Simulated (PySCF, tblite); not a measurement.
**C5H13BO2S2: geometry, infrared bands and NMR shifts**

Wanted: the infrared bands and NMR shifts of C5H13BO2S2 (`CB(C[S@](C)=O)C[S@@](C)=O`), by calculation.

The runs use tblite 0.8.0 and PySCF 2.14.0, with density-fitted response routines of our own; the level of theory stands in each step. All values are computed, except where a source is named. Atoms are numbered from 0 throughout.

### 1 The starting structure

23 atoms, charge 0, multiplicity 1; geometry from: force field or distance geometry start.

Bonds of the start (Å): C0–B1 1.60, B1–C2 1.60, C2–S3 1.77, S3–C4 1.81, S3–O5 1.55, B1–C6 1.59, C6–S7 1.78, S7–C8 1.77, S7–O9 1.54, C0–H10 1.12, C0–H11 1.12, C0–H12 1.09, C2–H13 1.10, C2–H14 1.11, C4–H15 1.12, C4–H16 1.11, C4–H17 1.09, C6–H18 1.11, C6–H19 1.13, C8–H20 1.13, C8–H21 1.10, C8–H22 1.12.

### 2 Relaxing the molecule with GFN2-xTB

Job settings and geometry (Å):

```
{"job": {"kind": "relax", "xc": "GFN2-xTB", "basis": "xTB"}, "charge": 0, "multiplicity": 1}
C     -0.231200    -2.206600    -1.623100
B     -0.298500    -0.986100    -0.585800
C      0.935900     0.022100    -0.655900
S      1.553500     0.463400     0.945900
C      2.945500     1.615100     0.843400
O      2.069300    -0.836900     1.606700
C     -1.229200    -1.090400     0.693700
S     -2.612500     0.027000     0.617600
C     -2.184300     1.742200     0.497200
O     -3.620500    -0.390500    -0.464900
H     -1.195400    -2.244900    -2.191200
H     -0.175200    -3.166000    -1.038500
H      0.634600    -2.094900    -2.276600
H      0.625800     0.932100    -1.200600
H      1.745900    -0.429500    -1.274700
H      2.718500     2.385300     0.066000
H      3.813800     1.022200     0.479500
H      3.138300     2.054500     1.824400
H     -0.659200    -1.006800     1.647500
H     -1.618500    -2.150100     0.704900
H     -1.976000     2.179700     1.516500
H     -1.322300     1.903500    -0.172800
H     -3.063000     2.282400     0.051100
```

Command:

```bash
> OMP_NUM_THREADS=1 python probes_run.py task.json out
```

One launch serves the whole session: the jobs run in the order shown.

Log:

```text
step      E/eV     max force
  0    -899.83268    5.681
  1    -900.84729    2.787
  2    -901.13611    0.914
  3    -901.21993    0.711
  4    -901.26012    0.491
  5    -901.29672    0.408
  6    -901.32045    0.385
  7    -901.34356    0.374
  8    -901.36731    0.400
  9    -901.39342    0.350
 10    -901.41345    0.271
 11    -901.42498    0.256
 12    -901.43395    0.267
 13    -901.44555    0.285
 14    -901.46035    0.361
 15    -901.47613    0.316
 16    -901.48954    0.197
 17    -901.49955    0.217
 18    -901.50892    0.246
 19    -901.51945    0.241
 20    -901.52738    0.160
 21    -901.53303    0.149
 22    -901.53886    0.168
 23    -901.54572    0.206
 24    -901.55430    0.213
 25    -901.56362    0.185
 26    -901.57186    0.172
 27    -901.57851    0.166
 28    -901.58476    0.187
 29    -901.59136    0.170
 30    -901.59802    0.181
 31    -901.60443    0.195
 32    -901.61059    0.207
 33    -901.61720    0.181
 34    -901.62357    0.158
 35    -901.62900    0.173
 36    -901.63343    0.217
 37    -901.63787    0.181
 38    -901.64227    0.124
 39    -901.64563    0.142
 40    -901.64801    0.109
 41    -901.65028    0.137
 42    -901.65262    0.112
 43    -901.65458    0.098
 44    -901.65596    0.078
 45    -901.65707    0.082
 46    -901.65822    0.097
 47    -901.65950    0.082
 48    -901.66080    0.079
 49    -901.66210    0.083
 50    -901.66345    0.117
 51    -901.66480    0.107
 52    -901.66590    0.084
 53    -901.66672    0.061
 54    -901.66743    0.055
 55    -901.66823    0.072
 56    -901.66906    0.065
 57    -901.66977    0.067
 58    -901.67033    0.067
 59    -901.67086    0.066
 60    -901.67139    0.051
 61    -901.67183    0.046
 62    -901.67214    0.038
 63    -901.67245    0.043
 64    -901.67293    0.062
 65    -901.67372    0.073
 66    -901.67480    0.082
 67    -901.67598    0.071
 68    -901.67717    0.068
 69    -901.67845    0.079
 70    -901.67977    0.072
 71    -901.68102    0.070
 72    -901.68211    0.057
 73    -901.68312    0.073
 74    -901.68409    0.085
 75    -901.68483    0.079
 76    -901.68523    0.053
 77    -901.68568    0.037
 78    -901.68598    0.044
 79    -901.68629    0.040
 80    -901.68673    0.054
 81    -901.68721    0.044
 82    -901.68758    0.044
 83    -901.68793    0.043
 84    -901.68839    0.049
 85    -901.68890    0.051
 86    -901.68931    0.041
 87    -901.68960    0.036
 88    -901.68993    0.041
 89    -901.69041    0.061
 90    -901.69108    0.063
 91    -901.69183    0.052
 92    -901.69251    0.056
 93    -901.69310    0.051
 94    -901.69371    0.063
 95    -901.69431    0.046
 96    -901.69478    0.041
 97    -901.69515    0.040
 98    -901.69556    0.064
 99    -901.69613    0.071
100    -901.69669    0.050
101    -901.69708    0.038
102    -901.69732    0.032
103    -901.69753    0.037
104    -901.69783    0.042
105    -901.69825    0.045
106    -901.69878    0.050
107    -901.69936    0.052
108    -901.69997    0.054
109    -901.70054    0.053
110    -901.70104    0.045
111    -901.70141    0.038
112    -901.70168    0.038
113    -901.70191    0.040
114    -901.70216    0.051
115    -901.70248    0.044
116    -901.70288    0.036
117    -901.70318    0.037
118    -901.70337    0.032
119    -901.70360    0.033
120    -901.70394    0.042
121    -901.70433    0.055
122    -901.70474    0.052
123    -901.70515    0.052
124    -901.70563    0.060
125    -901.70620    0.057
126    -901.70675    0.062
127    -901.70711    0.036
128    -901.70732    0.033
129    -901.70749    0.030
130    -901.70769    0.045
131    -901.70792    0.052
132    -901.70817    0.032
133    -901.70839    0.026
134    -901.70854    0.025
135    -901.70872    0.033
136    -901.70889    0.026
137    -901.70907    0.027
138    -901.70923    0.025
139    -901.70937    0.027
140    -901.70951    0.021
141    -901.70968    0.023
142    -901.70985    0.026
143    -901.70997    0.020
144    -901.71004    0.016
145    -901.71009    0.016
146    -901.71015    0.015
147    -901.71020    0.019
148    -901.71025    0.013
149    -901.71028    0.013
150    -901.71032    0.015
151    -901.71036    0.016
152    -901.71043    0.019
153    -901.71052    0.022
154    -901.71064    0.023
155    -901.71079    0.029
156    -901.71098    0.033
157    -901.71122    0.037
158    -901.71149    0.037
159    -901.71180    0.058
160    -901.71208    0.044
161    -901.71239    0.044
162    -901.71263    0.043
163    -901.71292    0.050
164    -901.71318    0.051
165    -901.71347    0.082
166    -901.71377    0.046
167    -901.71407    0.070
168    -901.71438    0.045
169    -901.71470    0.049
170    -901.71514    0.051
171    -901.71570    0.077
172    -901.71590    0.221
173    -901.71731    0.105
174    -901.71856    0.101
175    -901.71856    0.300
176    -901.71998    0.125
177    -901.72130    0.056
178    -901.72234    0.109
179    -901.72279    0.333
180    -901.72490    0.089
181    -901.72639    0.084
182    -901.73020    0.153
183    -901.73213    0.126
184    -901.73274    0.299
185    -901.72897    0.599
186    -901.73662    0.253
187    -901.73922    0.120
188    -901.74063    0.091
189    -901.74224    0.087
190    -901.74393    0.167
191    -901.74483    0.080
192    -901.74555    0.082
193    -901.74632    0.083
194    -901.74718    0.074
195    -901.74784    0.066
196    -901.74856    0.055
197    -901.74896    0.039
198    -901.74919    0.038
199    -901.74946    0.045
200    -901.74975    0.026
201    -901.74992    0.027
202    -901.75009    0.028
203    -901.75027    0.024
204    -901.75043    0.023
205    -901.75058    0.023
206    -901.75072    0.023
207    -901.75088    0.032
208    -901.75105    0.026
209    -901.75121    0.021
210    -901.75137    0.021
211    -901.75152    0.023
212    -901.75168    0.026
213    -901.75185    0.026
214    -901.75205    0.031
215    -901.75233    0.043
216    -901.75268    0.049
217    -901.75308    0.050
218    -901.75344    0.047
219    -901.75376    0.040
220    -901.75402    0.036
221    -901.75421    0.023
222    -901.75432    0.027
223    -901.75441    0.021
224    -901.75449    0.022
225    -901.75457    0.018
226    -901.75461    0.015
227    -901.75464    0.014
228    -901.75466    0.012
229    -901.75469    0.011
230    -901.75473    0.012
231    -901.75477    0.015
232    -901.75480    0.013
233    -901.75484    0.013
234    -901.75488    0.011
235    -901.75492    0.015
236    -901.75496    0.016
237    -901.75499    0.014
238    -901.75502    0.013
239    -901.75506    0.023
240    -901.75511    0.026
241    -901.75516    0.020
242    -901.75521    0.015
243    -901.75526    0.014
244    -901.75533    0.028
245    -901.75542    0.041
246    -901.75553    0.035
247    -901.75561    0.022
248    -901.75565    0.015
249    -901.75569    0.015
250    -901.75572    0.013
251    -901.75575    0.008
```

Along the way: (not every step is listed)

| step | energy from step 0 (eV) | largest force (eV/Å) |
| --- | --- | --- |
| 0 | 0.0000 | 5.6807 |
| 1 | -1.0146 | 2.7868 |
| 2 | -1.3034 | 0.9140 |
| 3 | -1.3872 | 0.7112 |
| 4 | -1.4274 | 0.4913 |
| 5 | -1.4640 | 0.4079 |
| 6 | -1.4878 | 0.3855 |
| 7 | -1.5109 | 0.3736 |
| 8 | -1.5346 | 0.4004 |
| 31 | -1.7717 | 0.1947 |
| 54 | -1.8347 | 0.0552 |
| 77 | -1.8530 | 0.0365 |
| 100 | -1.8640 | 0.0500 |
| 123 | -1.8725 | 0.0517 |
| 146 | -1.8775 | 0.0150 |
| 169 | -1.8820 | 0.0490 |
| 192 | -1.9129 | 0.0825 |
| 215 | -1.9197 | 0.0428 |
| 238 | -1.9223 | 0.0129 |
| 246 | -1.9229 | 0.0347 |
| 247 | -1.9229 | 0.0225 |
| 248 | -1.9230 | 0.0149 |
| 249 | -1.9230 | 0.0154 |
| 250 | -1.9230 | 0.0134 |
| 251 | -1.9231 | 0.0081 |

Close pairs (by a distance rule), those that changed most:

```csv
bond,before (Å),after (Å),change (Å)
C6–S7,1.780,1.873,+0.093
C2–S3,1.773,1.864,+0.091
S3–O5,1.547,1.469,-0.078
S7–C8,1.772,1.843,+0.071
S7–O9,1.537,1.468,-0.069
C8–H20,1.129,1.083,-0.046
S3–C4,1.810,1.850,+0.041
C6–H19,1.129,1.090,-0.039
```

The next job starts from the end point, and lists it.

### 3 Vibrational analysis with GFN2-xTB

Job settings and geometry (Å):

```
{"job": {"kind": "ir", "xc": "GFN2-xTB", "basis": "xTB"}, "charge": 0, "multiplicity": 1}
C     -0.670509    -1.432096    -1.916227
B     -0.119435    -1.012322    -0.512702
C      1.288431    -0.302348    -0.358137
S      1.228124     1.356908     0.488023
C      3.063569     1.563017     0.597735
O      0.788048     1.109929     1.867226
C     -0.969489    -1.323554     0.766942
S     -2.680941    -0.562898     0.744967
C     -2.145334     1.193076     0.584163
O     -3.301049    -0.899629    -0.541916
H     -1.723926    -1.155543    -2.001033
H     -0.668370    -2.516998    -2.020079
H     -0.129679    -1.024164    -2.766984
H      1.786547    -0.107976    -1.306248
H      1.940511    -0.911960     0.266541
H      3.483101     1.549911    -0.401545
H      3.480039     0.769300     1.208191
H      3.254181     2.522224     1.068956
H     -0.545155    -0.972593     1.705064
H     -1.195946    -2.385195     0.868515
H     -1.438372     1.412066     1.374944
H     -1.698765     1.344332    -0.392180
H     -3.030333     1.813498     0.685861
```

Log:

```text
mode    cm-1     km/mol
  1      21.9      4.48
  2      45.7      4.06
  3      64.1      4.58
  4      93.9      3.16
  5     121.5      2.78
  6     148.2      1.45
  7     153.8      5.41
  8     184.8      2.07
  9     199.2      1.38
 10     210.7      0.31
 11     254.3      1.83
 12     271.4      5.05
 13     293.3      7.85
 14     320.9     12.35
 15     341.6      2.00
 16     354.6     12.71
 17     391.1     14.02
 18     441.2     15.77
 19     614.4     31.46
 20     632.3     71.15
 21     664.2     72.10
 22     673.5     43.67
 23     723.7      9.24
 24     762.0     12.92
 25     778.2      0.45
 26     817.4     80.33
 27     877.3     51.94
 28     881.0     26.97
 29     888.4     12.93
 30     894.9     86.57
 31     898.6      1.86
 32    1011.6     39.74
 33    1022.4     22.44
 34    1093.8     96.59
 35    1108.6    144.21
 36    1130.4    346.32
 37    1140.8    157.73
 38    1181.0    213.22
 39    1204.0    205.71
 40    1287.6      2.91
 41    1288.2      4.54
 42    1391.1     59.63
 43    1424.5      5.74
 44    1433.7      3.32
 45    1438.8      2.42
 46    1440.4     21.11
 47    1452.4      7.22
 48    1457.5      7.06
 49    1463.0      6.34
 50    1482.2      4.22
 51    2975.9      9.98
 52    2990.6      8.33
 53    2991.3      4.94
 54    3006.7     18.53
 55    3011.8     14.86
 56    3025.9      7.41
 57    3032.4     49.16
 58    3051.7      1.41
 59    3053.1      5.18
 60    3060.7      6.30
 61    3063.7      5.91
 62    3072.7     13.60
 63    3085.1      5.84
```

Which atoms move in the most intense modes:

```csv
cm⁻¹,km/mol,atoms
817,80.3,"H11 14 %, B1 14 %, H10 12 %, H14 10 %"
895,86.6,"H21 33 %, H20 14 %, C8 12 %"
1094,96.6,"O9 23 %, H19 21 %, B1 16 %, S7 11 %"
1109,144.2,"O5 40 %, S3 20 %, H14 13 %"
1130,346.3,"O9 35 %, S7 20 %, B1 18 %"
1141,157.7,"H13 21 %, O5 19 %, S3 13 %, H18 12 %"
1181,213.2,"H18 38 %, B1 26 %, C6 15 %"
1204,205.7,"B1 47 %, H13 24 %"
```

### 4 NMR shieldings: PBE0/pcSseg-1

Same as in step 3 but for these lines:

```diff
@@ -1,2 +1,2 @@
-{"job": {"kind": "ir", "xc": "GFN2-xTB", "basis": "xTB"}, "charge": 0, "multiplicity": 1}
+{"job": {"kind": "nmr", "xc": "PBE0", "basis": "pcSseg-1"}, "charge": 0, "multiplicity": 1}
 C     -0.670509    -1.432096    -1.916227
```

Method: GIAO PBE0/pcSseg-1 NMR shielding, non-relativistic, gas phase.

Log:

```text
coarse grid: 20000 points
cycle   1  E = -1168.7722163316  dE =  1.561e+00  |g| = 1.245e+00  |ddm| = 4.451e+00
cycle   2  E = -1167.5410406389  dE =  1.231e+00  |g| = 2.722e+00  |ddm| = 4.502e+00
cycle   3  E = -1169.0401190462  dE = -1.499e+00  |g| = 3.805e-01  |ddm| = 3.801e+00
cycle   4  E = -1169.0724941193  dE = -3.238e-02  |g| = 1.395e-01  |ddm| = 5.245e-01
cycle   5  E = -1169.0769280795  dE = -4.434e-03  |g| = 4.606e-02  |ddm| = 1.774e-01
cycle   6  E = -1169.0773317633  dE = -4.037e-04  |g| = 1.775e-02  |ddm| = 5.965e-02
cycle   7  E = -1169.0773911429  dE = -5.938e-05  |g| = 4.710e-03  |ddm| = 2.163e-02
cycle   8  E = -1169.0773960272  dE = -4.884e-06  |g| = 1.261e-03  |ddm| = 6.155e-03
final grid: 182992 points
cycle   9  E = -1169.1597574364  dE = -4.686e-05  |g| = 1.471e-02  |ddm| = 4.486e-02
cycle  10  E = -1169.1596759618  dE =  8.147e-05  |g| = 2.428e-02  |ddm| = 3.590e-02
cycle  11  E = -1169.1598037872  dE = -1.278e-04  |g| = 3.992e-03  |ddm| = 2.608e-02
cycle  12  E = -1169.1598068608  dE = -3.074e-06  |g| = 3.108e-04  |ddm| = 3.485e-03
cycle  13  E = -1169.1598068850  dE = -2.418e-08  |g| = 1.523e-04  |ddm| = 6.101e-04
cycle  14  E = -1169.1598068892  dE = -4.243e-09  |g| = 7.703e-05  |ddm| = 2.137e-04
cycle  15  E = -1169.1598068903  dE = -1.097e-09  |g| = 2.080e-05  |ddm| = 8.812e-05
cycle  16  E = -1169.1598068904  dE = -8.458e-11  |g| = 4.095e-06  |ddm| = 2.356e-05
converged SCF energy = -1169.1598068904

GIAO shielding tensors (ppm)
atom      isotropic    diamagn.    paramagn.     s11        s22        s33       span
  0 C      165.551     253.819     -88.268    140.864    171.866    183.922     43.058
  1 B       15.865     187.773    -171.908    -50.359    -23.491    121.444    171.803
  2 C      123.416     261.431    -138.015    100.458    114.596    155.194     54.736
  3 S      181.243    1055.582    -874.339     10.645     87.073    446.011    435.366
  4 C      135.603     254.614    -119.011    103.914    118.619    184.278     80.364
  5 O      264.126     401.243    -137.117     52.749    297.753    441.874    389.125
  6 C      133.126     258.532    -125.406    108.964    119.158    171.256     62.292
  7 S      180.498    1052.203    -871.705     30.195    103.616    407.682    377.487
  8 C      142.314     257.120    -114.806    108.597    134.799    183.545     74.948
  9 O      254.844     398.085    -143.241     21.432    286.500    456.599    435.166
 10 H       28.560      30.780      -2.220     23.613     26.948     35.119     11.506
 11 H       30.900      29.710       1.189     26.392     28.718     37.589     11.197
 12 H       30.546      32.182      -1.637     26.866     29.422     35.348      8.482
 13 H       29.404      35.510      -6.106     25.254     29.294     33.664      8.410
 14 H       28.850      34.807      -5.958     26.592     28.778     31.178      4.586
 15 H       29.643      30.405      -0.761     25.896     27.612     35.422      9.526
 16 H       29.044      30.656      -1.612     26.746     27.763     32.624      5.878
 17 H       28.773      28.699       0.074     25.563     26.409     34.347      8.784
 18 H       28.586      34.448      -5.862     24.482     28.399     32.877      8.396
 19 H       29.382      32.050      -2.669     26.777     27.205     34.162      7.385
 20 H       28.563      32.824      -4.261     22.530     28.286     34.872     12.342
 21 H       29.766      34.110      -4.344     26.700     30.459     32.138      5.438
 22 H       29.397      29.267       0.130     26.203     27.356     34.633      8.430
```

Wall time 2.5 min (1 thread of Arm Neoverse N1, shared host); peak memory 1.1 GiB.

Shifts follow as δ = σ(reference) − σ, with reference shieldings (ppm) from runs at the same level and on the same kind of geometry: 1H TMS 31.72, 13C TMS 186.9, 17O H2O 336.1, 11B BF3·OEt2 100.1, 33S CS2 504. The references are single molecules in the gas phase, so shifts against H2O, NH3, PH3, H3PO4 or CFCl3 are not on the usual liquid scales and can be off by tens of ppm. Atoms listed in one row are averaged.

```csv
atoms,environment,σ (ppm),δ (ppm),δ scaled to CDCl3
"C2, C6",sp3 CH2 bonded to B and S,128.3,58.7,50.9
"C4, C8",methyl carbon bonded to S,139.0,48.0,40.5
C0,methyl carbon bonded to B,165.6,21.4,18.9
"H14, H18",hydrogen on an sp3 CH2 bonded to B and S,28.72,3.00,2.93
"H15, H16, H17, H20, H21, H22",hydrogen on a methyl carbon bonded to S,29.20,2.52,2.48
"H13, H19",hydrogen on an sp3 CH2 bonded to B and S,29.39,2.32,2.30
"H10, H11, H12",hydrogen on a methyl carbon bonded to B,30.00,1.72,1.72
B1,boron bonded to 3 C,15.9,84.2,–
"S3, S7",sulfoxide sulfur,181,323,–
"O5, O9",S=O oxygen,259.5,76.6,–
```

The scaled column applies a straight-line fit of computed shieldings to shifts measured in CDCl3, with any fitted terms for Cl, Br or S neighbours (root-mean-square error 0.16 ppm for H, 1.9 ppm for C).

The run also stored atomic charges by several schemes (e):

```csv
atoms,Mulliken,IAO,Hirshfeld,ESP fit
C0,-0.49,-0.59,-0.21,-0.58
B1,0.51,0.31,0.19,0.75
"C2, C6",-0.58,-0.55,-0.16,-0.74
"S3, S7",0.58,1.09,0.36,0.36
"C4, C8",-0.42,-0.58,-0.13,-0.50
"O5, O9",-0.62,-0.90,-0.34,-0.42
```

Mayer bond orders: C0–B1 1.12, B1–C2 0.93, C2–S3 0.89, S3–C4 0.91, S3–O5 1.48, B1–C6 0.96, C6–S7 0.87, S7–C8 0.91, S7–O9 1.51.

### 5 Results

| quantity | value |
| --- | --- |
| strongest single infrared mode (GFN2-xTB) | 1130 cm⁻¹, 346 km/mol |
| zero-point energy (GFN2-xTB) | 111.4 kcal/mol |
| 13C shifts against TMS (PBE0/pcSseg-1, means over atoms taken as alike) | 58.7, 48.0, 21.4 ppm |
| 1H shifts against TMS (PBE0/pcSseg-1, means over atoms taken as alike) | 3.00, 2.52, 2.32, 1.72 ppm |
| 11B shifts against BF3·OEt2 (PBE0/pcSseg-1) | 84.2 ppm |
| 33S shifts against CS2 (PBE0/pcSseg-1, means over atoms taken as alike) | 323 ppm |
| 17O shifts against H2O (PBE0/pcSseg-1, means over atoms taken as alike) | 76.6 ppm |

In words: The optimisation took 251 steps and gained 1.923 eV; among the close pairs (by a distance rule), C6–S7 changed most, from 1.780 to 1.873 Å. No mode is imaginary among the 63: a minimum at this level. The strongest single mode, at 1130 cm⁻¹, has its largest shares on O9, S7 and B1 (the list is cut at 3 atoms). GFN2-xTB is a fitted tight-binding method: band positions and strengths are rough. Its intensities can rank the bands wrongly.
